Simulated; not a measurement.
# TlCuO2: the cost of one run

Program: an electronic-structure code. Level of theory: DFT PBE, scalar-relativistic, plane waves, PAW. These are calculated values, not measurements.

2 further runs of the same task are left out: 1 that didn't finish, 1 set aside as unsound or not needed.

## 1. The starting structure

Symmetry: P6_3/mmc, No. 194, hexagonal system. Conventional cell: a = 3.537 Å, b = 3.537 Å, c = 11.772 Å, α = 90.00°, β = 90.00°, γ = 120.00°. Tl (site symmetry -3m) is surrounded by 6 O at 2.33 Å. Cu (site symmetry -6m2) has 2 O at 1.82 Å as nearest neighbours. O (site symmetry 3m) has 1 Cu at 1.82 Å and 3 Tl at 2.33 Å as nearest neighbours.

Structure file:

```
CELL_PARAMETERS angstrom
3.53703 0.00000 0.00000
-1.76851 3.06315 0.00000
0.00000 0.00000 11.77167
ATOMIC_POSITIONS crystal
Tl 0.00000 0.00000 0.50000
Tl 0.00000 0.00000 0.00000
Cu 0.33333 0.66667 0.25000
Cu 0.66667 0.33333 0.75000
O 0.33333 0.66667 0.40433
O 0.66667 0.33333 0.90433
O 0.33333 0.66667 0.09567
O 0.66667 0.33333 0.59567
```

The structure comes from the Materials Project (structure only).

## 2. A distortion of lower symmetry

Against the listed cell: strain xx, yy, zz, yz, xz, xy = +4.6, +4.6, +3.1, +0.0, +0.0, +0.0 %; atoms moved by 0.10 Å root mean square, at most 0.12 Å.

Contents of input.yaml:

```yaml
crystal:
  lattice:
    - [3.7014272541, 0.0, 0.0]
    - [-1.850713627, 3.2055300323, 0.0]
    - [0.0, 0.0, 12.1422421716]
  atoms:
    - { symbol: Tl, position: [0.0, 0.0, 0.5082934454] }
    - { symbol: Tl, position: [0.0, 0.0, 0.0082934454] }
    - { symbol: Cu, position: [0.3333333333, 0.6666666667, 0.2394883427] }
    - { symbol: Cu, position: [0.6666666667, 0.3333333333, 0.7394883427] }
    - { symbol: O, position: [0.3333333333, 0.6666666667, 0.4127528003] }
    - { symbol: O, position: [0.6666666667, 0.3333333333, 0.9127528003] }
    - { symbol: O, position: [0.3333333333, 0.6666666667, 0.0894654116] }
    - { symbol: O, position: [0.6666666667, 0.3333333333, 0.5894654116] }
basis:
  ecutwfc: 420
kpoints:
  mp_grid: { grid: [9, 9, 4] }
hamiltonian:
  xc: pbe
scf:
  occupations: { method: gaussian, width: 0.1 }
output:
  forces: true
  stress: true
  eigenvalues: true
  populations: true
```

Started as:

```
$ dft run input.yaml --threads 1 --pin off --max-ram 2560MiB --backend cpu --events-out ev --progress --plain --runs-dir out
```

Q: Estimate wall time and peak memory on 1 thread of an x86-64 CPU, shared host.

About 31 s, with a peak of 0.63 GiB.
